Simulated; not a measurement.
# ZrTiO4: further runs on a relaxed guess

Aim: for this structure of ZrTiO4, locate the band edges and the effective masses and see how the gap depends on the functional.

Program: an electronic-structure code. Level of theory: DFT PBE, scalar-relativistic, plane waves, PAW, unless a step names another level. These are calculated values, not measurements.

## Step 1: The system as given

It takes space group Cc (No. 9, monoclinic). Conventional cell: a = 10.941 Å, b = 3.948 Å, c = 7.908 Å, α = 90.00°, β = 111.59°, γ = 90.00°. Zr (site symmetry 1) is surrounded by 6 O at 2.05 to 2.18 Å. Ti (site symmetry 1) is surrounded by 6 O at 1.85 to 2.17 Å. O (site symmetry 1) has 1 Ti at 1.98 Å and 2 Zr at 2.06 Å as nearest neighbours. Around O (site symmetry 1) lie 2 Ti at 1.87 to 2.15 Å and 1 Zr at 2.17 Å. Around O (site symmetry 1) lie 2 Ti at 1.85 to 2.17 Å and 1 Zr at 2.18 Å. O (site symmetry 1) is surrounded by 1 Ti at 1.99 Å and 2 Zr at 2.05 Å.

Coordinates:

```xyz
12
Lattice="5.4707 -1.9738 0.0003 5.4707 1.9738 0.0003 -2.9097 0.0000 7.3535" Properties=species:S:1:pos:R:3 pbc="T T T"
Zr    1.6320   -0.0110    2.7950
Zr    0.1771    0.0110    6.4718
Ti    2.6068    1.8619    7.2404
Ti    4.0617   -1.8619    3.5637
O     1.8312   -0.0170    0.7461
O     0.3763    0.0170    4.4228
O     3.6754   -0.0290    3.5366
O     2.2206    0.0290    7.2133
O    -0.4033    0.0082    2.0089
O    -1.8581   -0.0082    5.6857
O     7.6353   -0.0116    2.9766
O     6.1804    0.0116    6.6533
```

The cell was relaxed beforehand at this level, from a generated guess; it needn't be the stable form of this composition. At a tolerance of 0.02 Å it has space group Cc (No. 9); it has 13.23 Å³/atom, an uncorrected energy of -3.21 eV/atom over the elements and, on its mesh, gap 2.71 eV.

## Step 2: Seeking the band edges over the whole zone

Input file input.yaml:

```yaml
crystal:
  lattice:
    - [5.4707055577, -1.9738114008, 0.0002858706]
    - [5.4707055577, 1.9738114008, 0.0002858706]
    - [-2.9097367955, 0.0, 7.3534595139]
  atoms:
    - { symbol: Zr, position: [0.2530311009, 0.2474397202, 0.3800766782] }
    - { symbol: Zr, position: [0.2474397202, 0.2530311009, 0.8800766782] }
    - { symbol: Ti, position: [0.0284282966, 0.971754084, 0.9845855443] }
    - { symbol: Ti, position: [0.971754084, 0.0284282966, 0.4845855443] }
    - { symbol: O, position: [0.198650695, 0.1900273336, 0.1014466166] }
    - { symbol: O, position: [0.1900273336, 0.198650695, 0.6014466166] }
    - { symbol: O, position: [0.4711503689, 0.4564693459, 0.4809023134] }
    - { symbol: O, position: [0.4564693459, 0.4711503689, 0.9809023134] }
    - { symbol: O, position: [0.0337133857, 0.0378772974, 0.2731923348] }
    - { symbol: O, position: [0.0378772974, 0.0337133857, 0.7731923348] }
    - { symbol: O, position: [0.8084044537, 0.8025257595, 0.4047281838] }
    - { symbol: O, position: [0.8025257595, 0.8084044537, 0.9047281838] }
basis:
  ecutwfc: 420
kpoints:
  mp_grid: { grid: [6, 6, 4] }
  band_path: { path: [VBM, CBM], npoints: 2 }
hamiltonian:
  xc: pbe
scf:
  occupations: { method: gaussian, width: 0.02 }
output:
  forces: false
  stress: false
  eigenvalues: true
checkpoint:
  read: start.run
  write: ck
  compress: false
  write_wavefunctions: false
  write_every: 100000
```

The run is started by

```sh
> dft run input.yaml --threads 1 --pin off --max-ram 2560MiB --backend cpu --events-out ev --progress --plain --runs-dir out
```

Output, shortened:

```text
Warning: checkpoint.read: basis.xc_grid differs: saved 2, current 1 (points along each axis for each point of the dense box; where the key is left out runs that use forces, runs that use the stress, dielectric runs by a finite field, finite-displacement phonons, runs of [...]
Warning: RAYON_NUM_THREADS=1 ignored (pool sized by the plan → 1); use --threads N
[...]
Pseudopotentials: kind: paw
Pseudopotential: Zr, paw, valence charge 12, recommended cutoff 420 eV (normal), Zr.paw
Pseudopotential: Ti, paw, valence charge 12, recommended cutoff 420 eV (normal), Ti.paw
Pseudopotential: O, paw, valence charge 6, recommended cutoff 420 eV (normal), O.paw
Functional definition: PBE
[...]
Crystal: 12 atoms, lattice volume = 158.811 Å³
Basis set: ecut = 420 eV, 3125 PW (Γ)
Bands: 60, of which v1, the nominal top of the filled ones, is band 48 counted from 1 (47 counted from 0)
Symmetry: 2 space group operations
Space group: Cc (ITA 9), of the structure as read, at distance tolerance 5.4e-5 Å
k-points: 47 of 144 (time reversal used)
[...]
SCF iter   1: F=—  HF=-17925.241312 eV  |F-HF|=—  |Δ(HF+E_count)|=         —  Δρ=7.18e-6  dr2=2.47e-8  ethr=8.33e-9  ⟨swp⟩=4.1  Hψ=20055  notcnv=0
[...]
SCF iter   2: F=-17925.241312 eV  HF=-17925.241312 eV  |F-HF|=1.03e-8  |Δ(HF+E_count)|=   1.71e-8  Δρ=3.97e-6  dr2=6.33e-9  ethr=2.57e-11  ⟨swp⟩=5.8  Hψ=7458  notcnv=0
[...]
NSCF: frozen V_eff on 68 k-points
NSCF: frozen V_eff on 68 k-points
NSCF: frozen V_eff on 68 k-points
NSCF: frozen V_eff on 68 k-points
NSCF: frozen V_eff on 68 k-points
NSCF: frozen V_eff on 22 k-points
NSCF: frozen V_eff on 12 k-points
NSCF: frozen V_eff on 12 k-points
NSCF: frozen V_eff on 12 k-points
NSCF: frozen V_eff on 5 k-points
NSCF: frozen V_eff on 3 k-points
SCF converged after 2 iterations
Free energy (F): -17925.241312 eV
[...]
E sigma→0 (E₀):  -17925.241312 eV
Fermi energy:    8.272606 eV
[...]
--- Band table (eV; the first three rows and the last of 47) ---
[...]
```

Run time: 1.9 min. Hardware: 1 thread of Intel Xeon Platinum 8488C (Sapphire Rapids), shared host; peak memory 0.64 GiB.

start.run is the saved state of the run that this one goes on from.

## Step 3: Eigenvalues a small step from each edge

input.yaml: that of step 2 with these lines changed.

```diff
@@ -22,3 +22,2 @@
   mp_grid: { grid: [6, 6, 4] }
-  band_path: { path: [VBM, CBM], npoints: 2 }
 hamiltonian:
@@ -31,2 +30,35 @@
   eigenvalues: true
+  eigenstates:
+    kpoints:
+      - [0.0, 0.5, 0.0]
+      - [0.017413797, 0.517413797, -0.00926198]
+      - [-0.017413797, 0.482586203, 0.00926198]
+      - [-0.006282837, 0.506282837, 0.0]
+      - [0.006282837, 0.493717163, 0.0]
+      - [9.1e-07, 0.50000091, 0.023406789]
+      - [-9.1e-07, 0.49999909, -0.023406789]
+      - [0.007870777, 0.51675605, -0.006549209]
+      - [-0.007870777, 0.48324395, 0.006549209]
+      - [0.012314057, 0.512314057, 0.01000189]
+      - [-0.012314057, 0.487685943, -0.01000189]
+      - [-0.004441993, 0.50444328, 0.016551099]
+      - [0.004441993, 0.49555672, -0.016551099]
+      - [0.006426988, 0.513681783, 0.008166509]
+      - [-0.006426988, 0.486318217, -0.008166509]
+      - [0.0, 0.0, 0.0]
+      - [0.017413797, 0.017413797, -0.00926198]
+      - [-0.017413797, -0.017413797, 0.00926198]
+      - [-0.006282837, 0.006282837, 0.0]
+      - [0.006282837, -0.006282837, 0.0]
+      - [9.1e-07, 9.1e-07, 0.023406789]
+      - [-9.1e-07, -9.1e-07, -0.023406789]
+      - [0.007870777, 0.01675605, -0.006549209]
+      - [-0.007870777, -0.01675605, 0.006549209]
+      - [0.012314057, 0.012314057, 0.01000189]
+      - [-0.012314057, -0.012314057, -0.01000189]
+      - [-0.004441993, 0.00444328, 0.016551099]
+      - [0.004441993, -0.00444328, -0.016551099]
+      - [0.006426988, 0.013681783, 0.008166509]
+      - [-0.006426988, -0.013681783, -0.008166509]
+    e_range: [-4.214674, 4.214674]
 checkpoint:
```

The run is started by

```sh
> dft run input.yaml --threads 1 --pin off --max-ram 2560MiB --backend cpu --events-out ev --progress --plain --runs-dir out
```

Output:

```text
Warning: checkpoint.read: basis.xc_grid differs: saved 2, current 1 (points along each axis for each point of the dense box; where the key is left out runs that use forces, runs that use the stress, dielectric runs by a finite field, finite-displacement phonons, runs of phonons.displacement_patterns under a GGA or a meta-GGA, phonons by method: dfpt, dielectric runs by the response, runs on support functions, runs on PAW files under a meta-GGA or a hybrid on one, runs at kind: all_electron or under a hybrid on a GGA, runs under a text's formulas of a gradient, and runs on PAW files that evaluate rPW86 or Becke's exchange or LYP's correlation can take a finer level, which can go by the root key accuracy; a number is taken as typed: the saved number, typed, holds this deck to the state's level, where the deck is accepted there); the SCF iterates at this deck's level from the saved density; a trajectory continued from that state goes on on another energy surface; basis.xc_grid: 2, typed and accepted, keeps it on the saved one
Warning: RAYON_NUM_THREADS=1 ignored (pool sized by the plan → 1); use --threads N
Engine: dft, x86_64-unknown-linux-gnu
[... 5 set-up lines as earlier in the session ...]
  parameter kappa = 0.804
  parameter beta = 0.06672455060314922
  exchange = pbe_x(kappa = kappa, mu = beta*pi^2/3)
  correlation = pbe_c(beta = beta)
Crystal: 12 atoms, lattice volume = 158.811 Å³
Basis set: ecut = 420 eV, 3125 PW (Γ)
Bands: 60, of which v1, the nominal top of the filled ones, is band 48 counted from 1 (47 counted from 0)
[... 2 set-up lines as earlier in the session ...]
k-points: 47 of 144 (time reversal used)
Non-local potential: Zr, projectors of the file, l = 0: 3, l = 1: 2, l = 2: 2, l = 3: 2
Non-local potential: Ti, projectors of the file, l = 0: 3, l = 1: 2, l = 2: 3, l = 3: 1
Non-local potential: O, projectors of the file, l = 0: 2, l = 1: 2, l = 2: 1
PAW form: soft (Blöchl's): semilocal exchange-correlation on the pseudo side does not see the compensation charge
PAW one-centre angular grid: Zr, 590 points (default); XC on 64 Gauss nodes
PAW one-centre angular grid: Ti, 590 points (default); XC on 64 Gauss nodes
PAW one-centre angular grid: O, 110 points (default); XC on 64 Gauss nodes
Initial density: read from a saved state, or passed on in memory by an earlier SCF of this step, an earlier step, the calling program or the single point that the run made first
Initial wavefunctions: pseudopotential atomic-orbital guess
Functional: x = pbe(κ = 0.804, μ = 0.2195149727645171), c = pbe(β = 0.06672455060314922)
iter 1 solved again at ethr=8.33e-9 eV; its pass at ethr=3.10e-3 eV (dr2=8.00e-6 eV) is discarded
SCF iter   1: F=—  HF=-17925.241312 eV  |F-HF|=—  |Δ(HF+E_count)|=         —  Δρ=7.18e-6  dr2=2.47e-8  ethr=8.33e-9  ⟨swp⟩=4.1  Hψ=20055  notcnv=0
preconditioner: auto → Resta (q_TF=auto, 2.509 Å⁻¹)  ε∞=4.7  [insulator: Δε(μ)=2.715 eV  Ē_g=13.341 eV  σ=0.020 eV  W_gap=1.00  n_scr=46 (ndim 8)  ℏωp=25.7 eV  f_vac=0.121  D(μ)=0.00/eV (n_scr^D=0)  ε∞_Penn≈4.7]
SCF iter   2: F=-17925.241312 eV  HF=-17925.241312 eV  |F-HF|=1.03e-8  |Δ(HF+E_count)|=   1.71e-8  Δρ=3.97e-6  dr2=6.33e-9  ethr=2.57e-11  ⟨swp⟩=5.8  Hψ=7458  notcnv=0
SCF 1 converged in 2 iterations: F = -17925.241312 eV  dr2 = 6.33e-9
NSCF: frozen V_eff on 30 k-points
SCF converged after 2 iterations
Free energy (F): -17925.241312 eV
Harris-Foulkes:  -17925.241312 eV  (|F-HF|=1.03e-8)
Internal energy: -17925.241312 eV  (E = F + TS)
E sigma→0 (E₀):  -17925.241312 eV
Fermi energy:    8.272606 eV
--- Per-component energies (eV) ---
  E_band       = -817.116374
  E_kinetic    = 2615.591045
  E_local      = -7058.457256  (includes V_loc(G=0)·N_el)
  E_nonlocal   = 539.832990
  E_hartree    = 2623.408058
  E_xc         = -1113.597334
  E_vxc        = -1385.186667  (∫ρ·V_xc dr)
  E_paw        = -9259.630714  (= ΣΔE_a)
  E_vpaw       = -775.732176  (= ΣTr[D̂ρ^β])
  E_aug_tail   = 0.019896  (compensation charges beyond the density's cutoff)
  E_ewald      = -6272.407998
  E_smearing   = -0.000000  (= −TS)
  E_closure    = -0.000000  (closes the sum)
  Σ components = -17925.241312   (vs F -17925.241312, Δ=0.00e0)
--- Band table (eV; the first three rows and the last of 47) ---
  k-point 0: bands = ["-49.3420", "-49.3410", "-40.4941", "-40.4880", "-25.6773", "-25.6755", "-25.6123", "-25.5653", "-25.5502", "-25.5478", "-18.9484", "-18.7129", "-18.6930", "-18.6274", "-18.6227", "-18.6184", "-10.3111", "-9.9366", "-9.6134", "-9.4524", "-9.2328", "-8.9162", "-8.8164", "-8.7262", "2.8491", "2.9503", "3.1004", "3.4272", "3.4363", "3.4772", "3.5585", "3.6891", "3.8578", "4.6988", "4.9932", "4.9961", "5.0160", "5.1534", "5.2031", "5.2421", "5.9370", "5.9658", "6.0522", "6.0681", "6.1219", "6.2065", "6.3761", "6.4597", "9.6299", "10.2316", "10.5902", "10.6642", "10.7612", "11.1129", "11.1615", "11.7185", "11.8180", "12.2327", "12.5685", "12.6050"]
  k-point 1: bands = ["-49.3418", "-49.3411", "-40.4932", "-40.4889", "-25.6770", "-25.6756", "-25.6055", "-25.5721", "-25.5499", "-25.5483", "-18.9057", "-18.7214", "-18.6934", "-18.6614", "-18.6262", "-18.6200", "-10.2305", "-9.9683", "-9.5577", "-9.3986", "-9.2883", "-9.0126", "-8.8088", "-8.7501", "2.6720", "2.8985", "3.1790", "3.2638", "3.4605", "3.5373", "3.7236", "3.8813", "3.8886", "4.7389", "4.9161", "4.9651", "5.0436", "5.2688", "5.2916", "5.3049", "5.7518", "5.9032", "5.9840", "6.0653", "6.1610", "6.2152", "6.3020", "6.4331", "9.8004", "10.1985", "10.4973", "10.5014", "10.7440", "11.0442", "11.3276", "11.7868", "12.0109", "12.3017", "12.4431", "12.4865"]
  k-point 2: bands = ["-49.3415", "-49.3415", "-40.4911", "-40.4911", "-25.6762", "-25.6762", "-25.5889", "-25.5889", "-25.5492", "-25.5492", "-18.8015", "-18.8015", "-18.6920", "-18.6920", "-18.6231", "-18.6231", "-10.0737", "-10.0737", "-9.4240", "-9.4240", "-9.2287", "-9.2287", "-8.7859", "-8.7859", "2.7222", "2.7222", "3.1444", "3.1444", "3.4982", "3.4982", "3.8443", "3.8443", "4.6060", "4.6060", "4.8496", "4.8496", "5.1860", "5.1860", "5.3658", "5.3658", "5.6110", "5.6110", "6.0596", "6.0596", "6.2045", "6.2045", "6.3443", "6.3443", "10.0703", "10.0703", "10.3937", "10.3937", "10.8395", "10.8395", "11.7785", "11.7785", "12.0306", "12.0306", "12.3970", "12.3970"]
  k-point 46: bands = ["-49.3414", "-49.3414", "-40.4913", "-40.4913", "-25.6715", "-25.6715", "-25.5891", "-25.5891", "-25.5494", "-25.5494", "-18.8097", "-18.8097", "-18.7004", "-18.7004", "-18.6226", "-18.6226", "-9.9249", "-9.9249", "-9.4298", "-9.4298", "-9.2056", "-9.2056", "-8.9480", "-8.9480", "2.6226", "2.6226", "3.4476", "3.4476", "3.4850", "3.4850", "3.6997", "3.6997", "4.5025", "4.5025", "4.8460", "4.8460", "5.0142", "5.0142", "5.5255", "5.5255", "5.6292", "5.6292", "6.0854", "6.0854", "6.2033", "6.2033", "6.3716", "6.3716", "10.1468", "10.1468", "10.4245", "10.4245", "10.7989", "10.7989", "11.6712", "11.6712", "11.8754", "11.8754", "12.4464", "12.4464"]
```

Run time: 33 s. Hardware: 1 thread of Intel Xeon Platinum 8488C (Sapphire Rapids), shared host; peak memory 0.62 GiB.

The search puts the valence top at k = (0.000, 0.500, 0.000) and the conduction bottom at (0.000, 0.000, 0.000), 2.71 eV apart.

Effective masses from the curvature, by central differences over 0.02 1/Å, in electron masses along Cartesian directions (n/a: flat, of the wrong sign, or not an extremum):

```tsv
carrier	band	x	y	z	[110]	[101]	[011]	[111]
hole	48	2.56	2.95	3.67	2.36	3.63	2.68	2.66
electron	49	2.38	0.66	0.87	1.03	3.63	0.75	1.45
```

(Part 1 of 2 ends here.)
